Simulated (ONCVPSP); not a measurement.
# An ONCV potential for Be, from input to tests

Aim: build the potential from the settings below, then test how well it stands in for the atom: other configurations, scattering, ghost states and the plane-wave cutoff that it needs.

The numbers are computed with ONCVPSP 4.0.1 (PBE, scalar-relativistic, spin-unpolarised reference atom).

### 1 The atom and the settings

Typed settings, in words:

```json
{"element": "beryllium (Be, Z = 4)", "type": "optimised norm-conserving Vanderbilt (ONCV)", "frozen core": "none", "valence charge": "4", "reference configuration": "1s2 2s2", "partial waves": "1s+2s: rc 0.70 bohr, ncon 4, nbas 7, qcut 20.5 1/bohr, 2 projectors; p scattering state at 0.1 Ha: rc 0.65 bohr, ncon 5, nbas 8, qcut 14.3 1/bohr, 2 projectors, debl 2.2 Ha; d scattering state at 0.21 Ha: rc 0.65 bohr, ncon 3, nbas 7, qcut 16.4 1/bohr, 1 projector", "local potential": "polynomial inside 0.65 bohr (lpopt 4, dvloc0 0 Ha)", "core correction": "not asked for"}
```

An earlier all-electron run gives the scale for the radii.

All-electron outer shells of the reference configuration (PBE, scalar-relativistic, ld1.x):

| shell | level (eV) | outermost node (bohr) | outermost maximum (bohr) |
| --- | --- | --- | --- |
| 1s | -106.21 | – | 0.27 |
| 2s | -5.61 | 0.59 | 2.04 |
| 2p | -2.02 | – | 2.28 |

### 2 Generating the potential

The input, Be.dat:

```
# ATOM AND REFERENCE CONFIGURATION
# atsym  z   nc   nv     iexc    psfile
  Be 4.00    0    2        4      upf
#
#   n    l    f
    1    0    2.00
    2    0    2.00
#
# PSEUDOPOTENTIAL AND OPTIMIZATION
# lmax
    2
#
#   l,   rc,      ep,       ncon, nbas, qcut
    0    0.70    0.00    4    7   20.50
    1    0.65    0.10    5    8   14.30
    2    0.65    0.21    3    7   16.40
#
# LOCAL POTENTIAL
# lloc, lpopt,  rc(5),   dvloc0
    4    4    0.65    0.00
#
# VANDERBILT-KLEINMAN-BYLANDER PROJECTORs
# l, nproj, debl
    0    2    2.10
    1    2    2.20
    2    1    2.90
#
# MODEL CORE CHARGE
# icmod, fcfact, rcfact
    0    0.00    0.00
#
# LOG DERIVATIVE ANALYSIS
# epsh1, epsh2, depsh
   -5.00    5.00    0.04
#
# OUTPUT GRID
# rlmax, drl
    6.00    0.01
#
# TEST CONFIGURATIONS
# ncnf
    4
# nvcnf
#   n    l    f
    2
    1    0    2.00
    2    0    1.00
#
    2
    1    0    2.00
    2    0    0.00
#
    2
    1    0    2.00
    2    0    1.50
#
    3
    1    0    2.00
    2    0    1.00
    2    1    1.00
#
```

Started as:

```console
oncvpsp.x < Be.dat > Be.out
```

Output in Be.out (without the consistency checks and plot data):

```text
ONCVPSP  (Optimized Norm-Conservinng Vanderbilt PSeudopotential)
scalar-relativistic version 4.0.1

#   n    l    f        energy (Ha)
    1    0    2.00    -3.9032592E+00
    2    0    2.00    -2.0615309E-01

Reference configufation results
  iterations    23
  all-electron total energy (Ha)   -1.46328711D+01

Begin loop to  construct optimized pseudo wave functions
and semi-local pseudopoentials for all angular momenta

Calculating optimized projector #   1

 for l=   0

    Fraction of norm inside rc  0.869197
    Optimizing pswf for qcut=  20.51 a_B^-1,  ecut= 210.40 Ha
    Residual kinetic energy error=  2.58D-08 Ha

    Energy error per electron        Cutoff
         Ha          eV             Ha
         0.01000     0.27211       97.58
         0.00100     0.02721      127.10
         0.00010     0.00272      151.39
         0.00001     0.00027      171.66

Calculating optimized projector #   2

 for l=   0

    Fraction of norm inside rc  0.019476
    Optimizing pswf for qcut=  20.51 a_B^-1,  ecut= 210.40 Ha
    Residual kinetic energy error=  2.18D-08 Ha

    Energy error per electron        Cutoff
         Ha          eV             Ha
         0.01000     0.27211       54.94
         0.00100     0.02721       92.15
         0.00010     0.00272      126.69
         0.00001     0.00027      157.30

   Wellstate for l =  1  n =  2
     eigenvalue =   0.1000
     asymptotic potential =   0.6000
     half-point radius =  3.0196

   Wellstate for l =  1  n =  3
     eigenvalue =   2.3000
     asymptotic potential =   2.8000
     half-point radius =  2.1259

Calculating optimized projector #   1

 for l=   1

    Fraction of norm inside rc  0.025391
    Optimizing pswf for qcut=  14.33 a_B^-1,  ecut= 102.66 Ha
    Residual kinetic energy error=  7.30D-06 Ha

    Energy error per electron        Cutoff
         Ha          eV             Ha
         0.01000     0.27211       13.47
         0.00100     0.02721       36.84
         0.00010     0.00272       67.82
         0.00001     0.00027       96.09

Calculating optimized projector #   2

 for l=   1

    Fraction of norm inside rc  0.058206
    Optimizing pswf for qcut=  14.33 a_B^-1,  ecut= 102.66 Ha
    Residual kinetic energy error=  2.30D-05 Ha

    Energy error per electron        Cutoff
         Ha          eV             Ha
         0.01000     0.27211       24.66
         0.00100     0.02721       54.61
         0.00010     0.00272       84.48
         0.00001     0.00027      115.43

   Wellstate for l =  2  n =  3
     eigenvalue =   0.2100
     asymptotic potential =   0.7100
     half-point radius =  8.8889

Calculating optimized projector #   1

 for l=   2

    Fraction of norm inside rc  0.000036
    Optimizing pswf for qcut=  16.39 a_B^-1,  ecut= 134.24 Ha
    Residual kinetic energy error=  2.66D-09 Ha

    Energy error per electron        Cutoff
         Ha          eV             Ha
         0.01000     0.27211        1.00
         0.00100     0.02721        2.36
         0.00010     0.00272        5.44
         0.00001     0.00027       14.65

Construct Vanderbilt / Kleinmman-Bylander projectors

B matrix Hermiticity error, ll=   0
   1   2    1.5928E-04

  Orthonormal projector coefficients -1.7914E+01 -4.5316E+00

B matrix Hermiticity error, ll=   1
   1   2    2.1448E-05

  Orthonormal projector coefficients -1.8850E+01 -3.4505E+00

Pseudoatom total energy  -14.521120

Diagnostic tests using Vanderbilt-Kleinman-Bylander pseudopotentials
  1 or more projectors used as specified by nproj input data

   l    rcore       rmatch      e in        delta e   norm test  slope test

   0   0.7004018   0.7216675  -3.9032592  -0.0000114   1.0001110   1.0001143
   0   0.7004018   0.7216675  -0.2061531   0.0000051   1.0000522   1.0000509

   1   0.6518857   0.6716784   0.1000000  -0.0000118   1.0001071   1.0001071
   1   0.6518857   0.6716784   2.3000000   0.0000266   1.0001381   1.0001381

   2   0.6518857   0.6716784   0.2100000   0.0000640   1.0000025   1.0000025

 Testing for bound ghosts
   n   l    E NL Schr. Eq   E Basis Diag.   E Cutoff

   1   0       -3.903271       -3.901666    383.99
   2   0       -0.206148        0.985707    383.99

   2   1       -0.074166        1.035292    705.06

 Testing for highly-localized positive-energy ghosts
       l    <radius>/rc     E Basis Diag.   E Cutoff

Test configuration 0

   n   l     f        eae           eps        diff
   1   0  2.0000   -3.90325919   -3.90327058   -1.14D-05
   2   0  2.0000   -0.20615309   -0.20614802    5.07D-06

    Total energies and differences
      AE_ref= -1.46328711D+01  AE_tst= -1.46328711D+01  dif=  0.00D+00
      PS_ref= -1.45211205D+01  PS_tst= -1.45211205D+01  dif= -2.49D-14
      PSP excitation error=  2.49D-14

Test configuration 1

   n   l     f        eae           eps        diff
   1   0  2.0000   -4.32864212   -4.32793671    7.05D-04
   2   0  1.0000   -0.50348368   -0.50344980    3.39D-05

    Total energies and differences
      AE_ref= -1.46328711D+01  AE_tst= -1.42818952D+01  dif=  3.51D-01
      PS_ref= -1.45211205D+01  PS_tst= -1.41701577D+01  dif=  3.51D-01
      PSP excitation error=  1.31D-05

Test configuration 2

   n   l     f        eae           eps        diff
   1   0  2.0000   -4.86129754   -4.85916245    2.14D-03

    Total energies and differences
      AE_ref= -1.46328711D+01  AE_tst= -1.36223199D+01  dif=  1.01D+00
      PS_ref= -1.45211205D+01  PS_tst= -1.35106559D+01  dif=  1.01D+00
      PSP excitation error=  8.67D-05

Test configuration 3

   n   l     f        eae           eps        diff
   1   0  2.0000   -4.10095771   -4.10069296    2.65D-04
   2   0  1.5000   -0.34904321   -0.34902961    1.36D-05

    Total energies and differences
      AE_ref= -1.46328711D+01  AE_tst= -1.44946650D+01  dif=  1.38D-01
      PS_ref= -1.45211205D+01  PS_tst= -1.43829175D+01  dif=  1.38D-01
      PSP excitation error=  3.13D-06

Test configuration 4

   n   l     f        eae           eps        diff
   1   0  2.0000   -3.95544474   -3.95428181    1.16D-03
   2   0  1.0000   -0.22655532   -0.22651939    3.59D-05
   2   1  1.0000   -0.09315356   -0.09315923   -5.67D-06

    Total energies and differences
      AE_ref= -1.46328711D+01  AE_tst= -1.45001177D+01  dif=  1.33D-01
      PS_ref= -1.45211205D+01  PS_tst= -1.43883860D+01  dif=  1.33D-01
      PSP excitation error=  1.89D-05
```

It took 5 s on 1 thread, shared host.

Partial waves on a coarse radial grid (AE all-electron, PS pseudo):

```csv
r (bohr),1s AE,1s PS
0.035,0.4460,0.3119
0.070,0.7774,0.6065
0.105,1.0151,0.8675
0.140,1.1802,1.0839
0.175,1.2887,1.2494
0.210,1.3522,1.3615
0.245,1.3811,1.4239
0.280,1.3837,1.4437
0.315,1.3664,1.4296
0.350,1.3340,1.3907
0.385,1.2906,1.3355
0.420,1.2395,1.2714
0.455,1.1832,1.2036
0.490,1.1238,1.1353
0.525,1.0627,1.0684
0.560,1.0013,1.0035
0.595,0.9403,0.9410
0.630,0.8807,0.8807
0.665,0.8228,0.8227
0.700,0.7671,0.7670
0.735,0.7137,0.7137
0.770,0.6629,0.6629
0.805,0.6148,0.6148
0.840,0.5694,0.5693
0.875,0.5265,0.5265
0.910,0.4863,0.4863
```

### 3 Transferability, from the output's test configurations

Energies count from the reference configuration 1s2 2s2; the error is all-electron less pseudo.

| valence configuration | charge | ΔE all-electron (eV) | error AE − PS (meV) |
| --- | --- | --- | --- |
| 1s2 2s1 | +1 | 9.551 | +0.4 |
| 1s2 2s0 | +2 | 27.499 | +2.4 |
| 1s2 2s1.5 | +0.5 | 3.761 | +0.1 |
| 1s2 2s1 2p1 | 0 | 3.612 | +0.5 |

### 4 Logarithmic derivatives

Taken from the files of the generation run. The phase is arctan(r·R′/R) of the radial function R, unwrapped, with energies in Ha. A pole is an energy at which the radial function vanishes at the test radius. The pseudo phase is shifted by a multiple of π to meet the all-electron one at the reference energy. Levels narrower than the energy grid can be missing from the poles. The last column is the largest difference on the grid between −0.5 and +0.5 Ha.

| channel | radius (bohr) | reference (Ha) | poles AE | poles PS | window around the reference with phases within 0.05 rad (Ha) | largest difference near zero (rad) |
| --- | --- | --- | --- | --- | --- | --- |
| s | 0.71 | -0.21 | -1.98 | -1.98 | the whole range | 0.000 |
| p | 0.66 | 0.10 | none | none | the whole range | 0.000 |
| d | 0.66 | 0.21 | none | none | the whole range | 0.000 |

Phases (rad) along the scan:

```csv
E (Ha),s AE,s PS,p AE,p PS
-4.96,-0.735,-0.735,0.854,0.854
-4.48,-0.971,-0.971,0.816,0.816
-4.00,-1.152,-1.152,0.772,0.772
-3.52,-1.291,-1.291,0.724,0.724
-3.04,-1.399,-1.399,0.668,0.668
-2.56,-1.485,-1.485,0.606,0.606
-2.08,-1.557,-1.557,0.536,0.536
-1.60,-1.619,-1.619,0.456,0.456
-1.12,-1.673,-1.673,0.367,0.367
-0.64,-1.724,-1.724,0.268,0.268
-0.16,-1.771,-1.771,0.158,0.158
0.32,-1.818,-1.818,0.041,0.041
0.80,-1.865,-1.865,-0.084,-0.084
1.28,-1.913,-1.913,-0.210,-0.210
1.76,-1.963,-1.963,-0.336,-0.336
2.24,-2.018,-2.018,-0.457,-0.457
2.72,-2.078,-2.078,-0.570,-0.570
3.20,-2.145,-2.145,-0.674,-0.674
3.68,-2.222,-2.222,-0.768,-0.768
4.16,-2.311,-2.310,-0.852,-0.852
4.64,-2.414,-2.414,-0.926,-0.926
```

### 5 Convergence and ghost test

From the same output: the cutoffs (Ha) at which the residual kinetic energy of the hardest occupied pseudo-wave falls to 1 and 0.1 mHa per electron are 127 Ha and 151 Ha.

The program's own ghost test: no bound ghost flagged; no localised positive-energy state flagged.

Cutoff (Ha) at which the first wave of each channel reaches a given error (Ha per electron):

```csv
error,s,p,d
1.0e-02,97.6,13.5,1.0
3.2e-03,112.7,22.7,1.6
1.0e-03,127.1,36.8,2.4
3.2e-04,139.5,53.5,3.5
1.0e-04,151.4,67.8,5.4
3.2e-05,161.7,80.0,9.1
1.0e-05,171.7,96.1,14.6
```

### 6 Summary of results

| quantity | value |
| --- | --- |
| cutoffs for 1 and 0.1 mHa per electron, occupied waves | 127 Ha and 151 Ha |
| bound ghosts | none found |
| GHOST(+) flags | none at low energy |
| largest test error (AE − PS) | +2.4 meV, for 1s2 2s0 |
| largest phase difference near zero energy, channels read | 0.000 rad |

What this shows: By total energies transferability is very good: the largest error is 2.4 meV on 27.5 eV, for 1s2 2s0. The potential is very hard: the looser tolerance needs 127 Ha. At the looser tolerance the 1s wave is the slowest; 2s needs 92 Ha. The program's ghost test flags no bound state. Near zero energy the phases of the channels with partial waves agree within 0.001 rad. These are tests on the free atom; a crystal test is still owed.
